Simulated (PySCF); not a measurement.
# C₄N₄Ta−: ligand-field states

What do calculations give for the ligand-field states of C₄N₄Ta−?

Computed with PySCF 2.14.0 and routines of our own; the level stands in each step. Atoms count from 0.

## (1) The starting structure

9 atoms, charge -1, states of the metal's open shell are computed; geometry from: model geometry, bond lengths from ionic radii.

## (2) Ligand-field states: state-averaged CASSCF in water

Job settings and geometry (Å):

```
{"job": {"kind": "lf", "basis": {"metal": "x2c-TZVPall", "ligand": "x2c-SVPall"}, "nevpt": true, "solvent": "water"}, "charge": -1, "metal": "Ta", "open_shell": "d2"}
Ta     0.000000     0.000000     0.000000
C      1.154700     1.154700     1.154701
N      1.827313     1.827313     1.827314
C     -1.154700    -1.154700     1.154701
N     -1.827313    -1.827313     1.827314
C     -1.154700     1.154700    -1.154701
N     -1.827313     1.827313    -1.827314
C      1.154700    -1.154700    -1.154701
N      1.827313    -1.827313    -1.827314
```

Level: state-averaged CASSCF of the metal d shell, SC-NEVPT2 on the averaged canonical orbitals, state-interaction spin-orbit coupling.

Command:

```bash
OMP_NUM_THREADS=1 python lf_run.py task.json out
```

The driver reads the jobs from task.json and runs them one after another.

Output:

```text
basis functions 193, electrons 126, active (2e, 5o)
stage 1: DIIS on the effective Fock matrix, level shift 0.30
cycle   1  E = -15969.7373425169  dE = -1.597e+04  max|g| = 1.358e+00
cycle   2  E = -15970.4995785022  dE = -7.622e-01  max|g| = 7.662e-01
cycle   3  E = -15970.8950825222  dE = -3.955e-01  max|g| = 3.864e-01
cycle   4  E = -15971.0408486282  dE = -1.458e-01  max|g| = 8.464e-02
cycle   5  E = -15971.0649990065  dE = -2.415e-02  max|g| = 3.663e-02
cycle   6  E = -15971.0693111066  dE = -4.312e-03  max|g| = 2.411e-02
cycle   7  E = -15971.0712841474  dE = -1.973e-03  max|g| = 1.441e-02
cycle   8  E = -15971.0721948660  dE = -9.107e-04  max|g| = 7.521e-03
cycle   9  E = -15971.0725312611  dE = -3.364e-04  max|g| = 4.513e-03
cycle  10  E = -15971.0726176110  dE = -8.635e-05  max|g| = 2.429e-03
cycle  11  E = -15971.0726352580  dE = -1.765e-05  max|g| = 1.469e-03
cycle  12  E = -15971.0726391523  dE = -3.894e-06  max|g| = 7.463e-04
cycle  13  E = -15971.0726399312  dE = -7.789e-07  max|g| = 4.631e-04
cycle  14  E = -15971.0726401398  dE = -2.086e-07  max|g| = 2.697e-04
cycle  15  E = -15971.0726402026  dE = -6.278e-08  max|g| = 1.681e-04
cycle  16  E = -15971.0726402222  dE = -1.964e-08  max|g| = 9.822e-05
cycle  17  E = -15971.0726402282  dE = -5.986e-09  max|g| = 5.881e-05
cycle  18  E = -15971.0726402300  dE = -1.832e-09  max|g| = 3.350e-05
cycle  19  E = -15971.0726402306  dE = -5.184e-10  max|g| = 1.984e-05
cycle  20  E = -15971.0726402307  dE = -1.819e-10  max|g| = 1.134e-05
cycle  21  E = -15971.0726402308  dE = -4.184e-11  max|g| = 6.616e-06
converged average energy = -15971.0726402308

 mult deg   label        CASSCF/cm-1   NEVPT2/cm-1
   3   1   3A2                 0.0           0.0
   1   2   1E               6395.3        4952.5
   1   1   1A1             11783.5        9014.0
   3   3   3T2             12188.2       12491.2
   3   3   3T1             16048.9       14673.3
   1   3   1T1             18658.3       16771.8
   1   3   1T2             22260.7       19132.6
   3   3   3T1             26964.5       25118.1
   1   2   1E              29007.4       26589.2
   1   3   1T2             36057.2       30701.3
   1   1   1A1             44195.1       36597.3

spin-orbit levels / cm-1
      0.00  x3  3A2 0.98
   4745.63  x2  1E 0.95
   8883.88  x1  1A1 0.94 3T1 0.06
  12181.91  x2  3T2 0.85 3T1 0.12
  12257.54  x3  3T2 0.93 3T1 0.04
  12852.05  x3  3T2 0.90 3T1 0.07
  13213.36  x1  3T2 1.00
  14796.09  x3  3T1 0.91 3T2 0.07
  15102.35  x3  3T1 0.93 3T2 0.05
  15193.62  x2  3T1 0.84 3T2 0.10 1E 0.04
  15321.43  x1  3T1 0.92 1A1 0.06
  17116.28  x3  1T1 0.95 3T1 0.03
  19233.75  x3  1T2 0.94 3T1 0.04
  24579.61  x1  3T1 0.97
  25177.13  x3  3T1 0.98
  25730.09  x2  3T1 0.81 1E 0.18
  26079.69  x3  3T1 0.93 1T2 0.04
  27294.21  x2  1E 0.81 3T1 0.17
  31198.26  x3  1T2 0.97
  37216.76  x1  1A1 0.98
```

Run time: 32 s. Hardware: 1 thread of Arm Neoverse V1, shared host; peak memory 0.58 GiB.

Warnings kept with the result: an active orbital is not mainly the metal shell.

An active orbital is only 45 % metal, under the run's own bar for a metal shell, so levels, ζ, ground spin and magnetism of this run may not be those of the metal's shell and are not read here.

## (3) Ligand-field states: state-averaged CASSCF (angle to the S4 axis at 45°) in water

Job settings and geometry (Å):

```
{"job": {"kind": "lf", "basis": {"metal": "x2c-TZVPall", "ligand": "x2c-SVPall"}, "nevpt": true, "solvent": "water", "reuse": true}, "charge": -1, "metal": "Ta", "open_shell": "d2"}
Ta     0.000000     0.000000     0.000000
C      1.000000     1.000000     1.414214
N      1.582500     1.582500     2.237993
C     -1.000000    -1.000000     1.414214
N     -1.582500    -1.582500     2.237993
C     -1.000000     1.000000    -1.414214
N     -1.582500     1.582500    -2.237993
C      1.000000    -1.000000    -1.414214
N      1.582500    -1.582500    -2.237993
```

With the program's defaults for keys left out, this is: state-averaged CASSCF of the metal d shell, SC-NEVPT2 on the averaged canonical orbitals, state-interaction spin-orbit coupling.

Output:

```text
basis functions 193, electrons 126, active (2e, 5o)
start from the orbitals of the previous structure
stage 1: DIIS on the effective Fock matrix, level shift 0.30
cycle   1  E = -15959.1988796753  dE = -1.596e+04  max|g| = 1.756e+01
cycle   2  E = -15969.7727308603  dE = -1.057e+01  max|g| = 6.548e-01
cycle   3  E = -15970.8339623984  dE = -1.061e+00  max|g| = 2.777e-01
cycle   4  E = -15971.0089359005  dE = -1.750e-01  max|g| = 1.315e-01
cycle   5  E = -15971.0459933018  dE = -3.706e-02  max|g| = 6.781e-02
cycle   6  E = -15971.0565327649  dE = -1.054e-02  max|g| = 3.680e-02
cycle   7  E = -15971.0604310997  dE = -3.898e-03  max|g| = 2.421e-02
cycle   8  E = -15971.0621070853  dE = -1.676e-03  max|g| = 1.354e-02
cycle   9  E = -15971.0627744190  dE = -6.673e-04  max|g| = 9.609e-03
cycle  10  E = -15971.0630768512  dE = -3.024e-04  max|g| = 5.665e-03
cycle  11  E = -15971.0631952149  dE = -1.184e-04  max|g| = 3.393e-03
cycle  12  E = -15971.0632353626  dE = -4.015e-05  max|g| = 2.018e-03
cycle  13  E = -15971.0632476630  dE = -1.230e-05  max|g| = 1.046e-03
cycle  14  E = -15971.0632511271  dE = -3.464e-06  max|g| = 6.022e-04
cycle  15  E = -15971.0632520865  dE = -9.594e-07  max|g| = 3.725e-04
cycle  16  E = -15971.0632523494  dE = -2.629e-07  max|g| = 2.228e-04
cycle  17  E = -15971.0632524217  dE = -7.228e-08  max|g| = 1.274e-04
cycle  18  E = -15971.0632524424  dE = -2.078e-08  max|g| = 7.301e-05
cycle  19  E = -15971.0632524485  dE = -6.066e-09  max|g| = 4.392e-05
cycle  20  E = -15971.0632524503  dE = -1.828e-09  max|g| = 2.334e-05
cycle  21  E = -15971.0632524509  dE = -5.748e-10  max|g| = 1.326e-05
cycle  22  E = -15971.0632524511  dE = -1.874e-10  max|g| = 7.843e-06
converged average energy = -15971.0632524511

 mult deg   label        CASSCF/cm-1   NEVPT2/cm-1
   3   1   3B1                 0.0           0.0
   1   1   1A1              3665.7        2607.5
   1   1   1B1              8971.1        6917.5
   3   1   3B2              6816.8        7064.8
   1   1   1A1             12700.7       10099.9
   3   1   3A2             12031.3       11180.8
   1   1   1A2             15159.7       13962.1
   1   1   1B2             16822.8       14510.3
   3   2   3E              14864.4       15134.2
   3   2   3E              18205.7       16497.3
   1   2   1E              20805.6       18304.7
   1   1   1A1             22323.2       20713.9
   1   2   1E              25211.8       21469.8
   3   2   3E              23959.1       22750.1
   1   2   1E              32689.7       28473.1
   3   1   3A2             32559.2       29582.6
   1   1   1B1             34419.9       30754.3
   1   1   1B2             42688.4       34712.2
   1   1   1A1             47314.3       38458.6

spin-orbit levels / cm-1
      0.00  x2  3B1 0.96 3B2 0.03
    101.18  x1  3B1 0.98
   2594.94  x1  1A1 0.97
   5871.21  x1  1B1 0.55 3B2 0.44
   7555.31  x2  3B2 0.96 3B1 0.03
   8417.36  x1  3B2 0.55 1B1 0.42
   9565.43  x1  1A1 0.69 3A2 0.28
  11447.42  x2  3A2 0.99
  11896.47  x1  3A2 0.64 1A1 0.27 3E 0.05
  13931.75  x1  1A2 0.72 3E 0.20 3E 0.05
  14571.07  x1  1B2 0.77 3E 0.14 3E 0.07
  14971.37  x1  3E 0.79 3E 0.11 1A1 0.03
  15122.74  x1  3E 0.66 1A2 0.27 3E 0.07
  15294.79  x2  3E 0.93 1E 0.04
  15351.58  x1  3E 0.83 3E 0.16
  15555.83  x1  3E 0.68 1B2 0.18 3E 0.10
  16742.13  x2  3E 0.97
  16969.41  x1  3E 0.82 3E 0.14
  17115.50  x1  3E 0.79 3E 0.15 3E 0.03
  17159.15  x1  3E 0.86 3E 0.13
  17183.76  x1  3E 0.84 3E 0.13
  18734.05  x2  1E 0.91 3E 0.04
  21218.20  x2  1E 0.75 3E 0.22
  21285.63  x1  1A1 0.89 3E 0.08
  22942.11  x1  3E 0.97
  22998.14  x1  3E 0.88 1A1 0.07
  23807.25  x2  3E 0.73 1E 0.23
  23881.76  x1  3E 0.96
  23983.08  x1  3E 0.94
  28899.85  x2  1E 0.84 3A2 0.14
```

Run time: 25 s. Hardware: 1 thread of Arm Neoverse V1, shared host; peak memory 0.59 GiB.

Warnings kept with the result: an active orbital is not mainly the metal shell.

An active orbital is only 38 % metal, under the run's own bar for a metal shell, so levels, ζ, ground spin and magnetism of this run may not be those of the metal's shell and are not read here.

## (4) Ligand-field states: state-averaged CASSCF (angle to the S4 axis at 50°) in water

Job settings and geometry (Å):

```
{"job": {"kind": "lf", "basis": {"metal": "x2c-TZVPall", "ligand": "x2c-SVPall"}, "nevpt": true, "solvent": "water", "reuse": true}, "charge": -1, "metal": "Ta", "open_shell": "d2"}
Ta     0.000000     0.000000     0.000000
C      1.083350     1.083350     1.285575
N      1.714402     1.714402     2.034423
C     -1.083350    -1.083350     1.285575
N     -1.714402    -1.714402     2.034423
C     -1.083350     1.083350    -1.285575
N     -1.714402     1.714402    -2.034423
C      1.083350    -1.083350    -1.285575
N      1.714402    -1.714402    -2.034423
```

Method: state-averaged CASSCF of the metal d shell, SC-NEVPT2 on the averaged canonical orbitals, state-interaction spin-orbit coupling.

Output:

```text
basis functions 193, electrons 126, active (2e, 5o)
start from the orbitals of the previous structure
stage 1: DIIS on the effective Fock matrix, level shift 0.30
cycle   1  E = -15964.0496409781  dE = -1.596e+04  max|g| = 1.264e+01
cycle   2  E = -15970.3320246858  dE = -6.282e+00  max|g| = 6.956e-01
cycle   3  E = -15970.9528923282  dE = -6.209e-01  max|g| = 2.844e-01
cycle   4  E = -15971.0454805202  dE = -9.259e-02  max|g| = 1.134e-01
cycle   5  E = -15971.0633751236  dE = -1.789e-02  max|g| = 4.686e-02
cycle   6  E = -15971.0679944744  dE = -4.619e-03  max|g| = 2.480e-02
cycle   7  E = -15971.0695504965  dE = -1.556e-03  max|g| = 1.760e-02
cycle   8  E = -15971.0702309136  dE = -6.804e-04  max|g| = 1.056e-02
cycle   9  E = -15971.0704930739  dE = -2.622e-04  max|g| = 5.868e-03
cycle  10  E = -15971.0705955909  dE = -1.025e-04  max|g| = 3.705e-03
cycle  11  E = -15971.0706432232  dE = -4.763e-05  max|g| = 2.093e-03
cycle  12  E = -15971.0706602558  dE = -1.703e-05  max|g| = 1.240e-03
cycle  13  E = -15971.0706658276  dE = -5.572e-06  max|g| = 7.160e-04
cycle  14  E = -15971.0706673730  dE = -1.545e-06  max|g| = 4.661e-04
cycle  15  E = -15971.0706678067  dE = -4.337e-07  max|g| = 2.982e-04
cycle  16  E = -15971.0706679360  dE = -1.293e-07  max|g| = 1.775e-04
cycle  17  E = -15971.0706679716  dE = -3.562e-08  max|g| = 1.043e-04
cycle  18  E = -15971.0706679823  dE = -1.065e-08  max|g| = 6.277e-05
cycle  19  E = -15971.0706679856  dE = -3.336e-09  max|g| = 3.536e-05
cycle  20  E = -15971.0706679866  dE = -1.028e-09  max|g| = 2.064e-05
cycle  21  E = -15971.0706679869  dE = -3.256e-10  max|g| = 1.202e-05
cycle  22  E = -15971.0706679871  dE = -1.091e-10  max|g| = 6.883e-06
converged average energy = -15971.0706679871

 mult deg   label        CASSCF/cm-1   NEVPT2/cm-1
   3   1   3B1                 0.0           0.0
   1   1   1A1              5097.4        3914.6
   1   1   1B1              7634.5        5890.0
   1   1   1A1             12037.6        9284.2
   3   1   3B2              9496.3        9790.0
   3   1   3A2             13821.7       12759.4
   3   2   3E              13526.5       13819.9
   1   1   1A2             16668.1       15201.9
   3   2   3E              17190.1       15633.8
   1   1   1B2             19302.5       16721.4
   1   2   1E              19755.6       17579.8
   1   2   1E              23801.0       20334.1
   1   1   1A1             25649.9       23833.1
   3   2   3E              25452.1       23904.9
   3   1   3A2             29838.7       27416.8
   1   1   1B1             31772.1       28709.7
   1   2   1E              34337.7       29595.7
   1   1   1B2             39401.7       32748.8
   1   1   1A1             45202.2       37211.8

spin-orbit levels / cm-1
      0.00  x2  3B1 0.98
     35.48  x1  3B1 0.98
   3784.98  x1  1A1 0.96
   5573.97  x1  1B1 0.91 3B2 0.07
   9082.91  x1  1A1 0.90 3A2 0.07
  10053.34  x2  3B2 0.97
  10153.31  x1  3B2 0.90 1B1 0.06
  12662.88  x1  3A2 0.57 3E 0.35 3E 0.03
  12793.69  x2  3A2 0.86 3E 0.12
  13383.23  x1  3E 0.83 1A2 0.09 3E 0.07
  14066.84  x1  3E 0.82 3E 0.13 1B2 0.03
  14162.15  x2  3E 0.84 3A2 0.13
  14162.40  x1  3E 0.89 3E 0.09
  14176.22  x1  3E 0.56 3A2 0.32 1A1 0.05
  15534.88  x1  1A2 0.79 3E 0.14 3E 0.07
  15774.62  x1  3E 0.75 3E 0.15 1B2 0.08
  15835.30  x2  3E 0.96
  16100.55  x1  3E 0.85 3E 0.09 1B1 0.03
  16260.97  x1  3E 0.89 3E 0.06
  16277.33  x1  3E 0.86 1A2 0.12
  17045.61  x1  1B2 0.86 3E 0.12
  17937.67  x2  1E 0.95
  20340.70  x2  1E 0.91 3E 0.06
  23548.17  x1  3E 0.73 1A1 0.25
  23967.22  x1  3E 0.98
  24514.00  x2  3E 0.90 1E 0.06
  24542.60  x1  1A1 0.71 3E 0.22 3A2 0.04
  24846.90  x1  3E 0.96
  24994.95  x1  3E 0.95 1B2 0.03
  27862.66  x2  3A2 0.91 1E 0.06
```

Wall time 25 s (1 thread of Arm Neoverse V1, shared host); peak memory 0.59 GiB.

Warnings kept with the result: an active orbital is not mainly the metal shell.

An active orbital is only 41 % metal, under the run's own bar for a metal shell, so levels, ζ, ground spin and magnetism of this run may not be those of the metal's shell and are not read here.

## (5) Ligand-field states: state-averaged CASSCF (angle to the S4 axis at 60°) in water

Job settings and geometry (Å):

```
{"job": {"kind": "lf", "basis": {"metal": "x2c-TZVPall", "ligand": "x2c-SVPall"}, "nevpt": true, "solvent": "water", "reuse": true}, "charge": -1, "metal": "Ta", "open_shell": "d2"}
Ta     0.000000     0.000000     0.000000
C      1.224745     1.224745     1.000000
N      1.938159     1.938159     1.582500
C     -1.224745    -1.224745     1.000000
N     -1.938159    -1.938159     1.582500
C     -1.224745     1.224745    -1.000000
N     -1.938159     1.938159    -1.582500
C      1.224745    -1.224745    -1.000000
N      1.938159    -1.938159    -1.582500
```

Level: state-averaged CASSCF of the metal d shell, SC-NEVPT2 on the averaged canonical orbitals, state-interaction spin-orbit coupling.

Output:

```text
basis functions 193, electrons 126, active (2e, 5o)
start from the orbitals of the previous structure
stage 1: DIIS on the effective Fock matrix, level shift 0.30
cycle   1  E = -15959.2937172709  dE = -1.596e+04  max|g| = 1.702e+01
cycle   2  E = -15969.7326063437  dE = -1.044e+01  max|g| = 7.225e-01
cycle   3  E = -15970.8349784500  dE = -1.102e+00  max|g| = 3.816e-01
cycle   4  E = -15971.0150595599  dE = -1.801e-01  max|g| = 1.414e-01
cycle   5  E = -15971.0525834273  dE = -3.752e-02  max|g| = 5.855e-02
cycle   6  E = -15971.0633571514  dE = -1.077e-02  max|g| = 3.428e-02
cycle   7  E = -15971.0673912591  dE = -4.034e-03  max|g| = 2.077e-02
cycle   8  E = -15971.0690899244  dE = -1.699e-03  max|g| = 1.230e-02
cycle   9  E = -15971.0697409352  dE = -6.510e-04  max|g| = 8.538e-03
cycle  10  E = -15971.0700397448  dE = -2.988e-04  max|g| = 5.399e-03
cycle  11  E = -15971.0701605628  dE = -1.208e-04  max|g| = 3.429e-03
cycle  12  E = -15971.0702036256  dE = -4.306e-05  max|g| = 1.950e-03
cycle  13  E = -15971.0702167770  dE = -1.315e-05  max|g| = 1.021e-03
cycle  14  E = -15971.0702205048  dE = -3.728e-06  max|g| = 5.456e-04
cycle  15  E = -15971.0702215390  dE = -1.034e-06  max|g| = 3.478e-04
cycle  16  E = -15971.0702218235  dE = -2.845e-07  max|g| = 2.104e-04
cycle  17  E = -15971.0702219034  dE = -7.991e-08  max|g| = 1.175e-04
cycle  18  E = -15971.0702219259  dE = -2.248e-08  max|g| = 6.743e-05
cycle  19  E = -15971.0702219323  dE = -6.396e-09  max|g| = 4.067e-05
cycle  20  E = -15971.0702219343  dE = -1.959e-09  max|g| = 2.188e-05
cycle  21  E = -15971.0702219349  dE = -6.312e-10  max|g| = 1.223e-05
cycle  22  E = -15971.0702219351  dE = -1.946e-10  max|g| = 7.599e-06
converged average energy = -15971.0702219351

 mult deg   label        CASSCF/cm-1   NEVPT2/cm-1
   3   1   3B1                 0.0           0.0
   1   1   1B1              5158.3        4028.2
   1   1   1A1              7527.7        5779.8
   1   1   1A1             12089.9        9293.0
   3   2   3E              10601.7       10922.3
   3   2   3E              14554.7       13365.3
   3   1   3B2             15279.7       15498.2
   1   2   1E              17365.6       15696.9
   3   1   3A2             19002.9       17294.8
   1   2   1E              20386.9       17665.7
   1   1   1A2             21448.2       18872.5
   1   1   1B2             26098.7       21969.1
   3   1   3A2             23395.2       22017.0
   1   1   1B1             25623.9       23933.0
   3   2   3E              28596.2       26457.6
   1   1   1A1             30733.8       27745.3
   1   1   1B2             32118.7       28107.8
   1   2   1E              37886.9       31811.1
   1   1   1A1             46307.2       37901.8

spin-orbit levels / cm-1
      0.00  x1  3B1 0.98
     28.47  x2  3B1 0.98
   3865.71  x1  1B1 0.96
   5544.39  x1  1A1 0.93 3E 0.06
   9053.21  x1  1A1 0.89 3E 0.08
  10913.26  x1  3E 0.97
  11012.74  x1  3E 0.87 3E 0.05 1A1 0.04
  11114.69  x2  3E 0.96
  11251.78  x1  3E 0.92 3E 0.05
  11373.56  x1  3E 0.94 3E 0.03
  13406.88  x2  3E 0.90 3B2 0.06
  13523.64  x1  3E 0.81 3B2 0.09 3E 0.06
  13537.87  x1  3E 0.96 3E 0.03
  13755.95  x1  3E 0.97
  14026.65  x1  3E 0.84 1A1 0.10
  15459.28  x2  3B2 0.48 1E 0.40 3E 0.07
  15964.33  x1  3B2 0.88 3E 0.09
  16273.33  x2  1E 0.51 3B2 0.42 3A2 0.04
  17442.64  x2  3A2 0.52 1E 0.37 1E 0.04
  17707.78  x1  3A2 0.94
  18000.23  x2  1E 0.54 3A2 0.41
  19173.69  x1  1A2 0.98
  21948.27  x1  1B2 0.92 3E 0.07
  22401.95  x1  3A2 0.95
  22660.47  x2  3A2 0.92 1E 0.05
  24284.04  x1  1B1 0.94 3E 0.05
  26604.72  x1  3E 0.95
  26647.70  x1  3E 0.99
  26990.58  x1  3E 0.70 1B2 0.23 1B2 0.06
  27018.83  x2  3E 0.96
```

It took 25 s on 1 thread of Arm Neoverse V1, shared host; peak memory 0.59 GiB.

Warnings kept with the result: an active orbital is not mainly the metal shell.

An active orbital is only 36 % metal, under the run's own bar for a metal shell, so levels, ζ, ground spin and magnetism of this run may not be those of the metal's shell and are not read here.

[end of part 1 of 2]
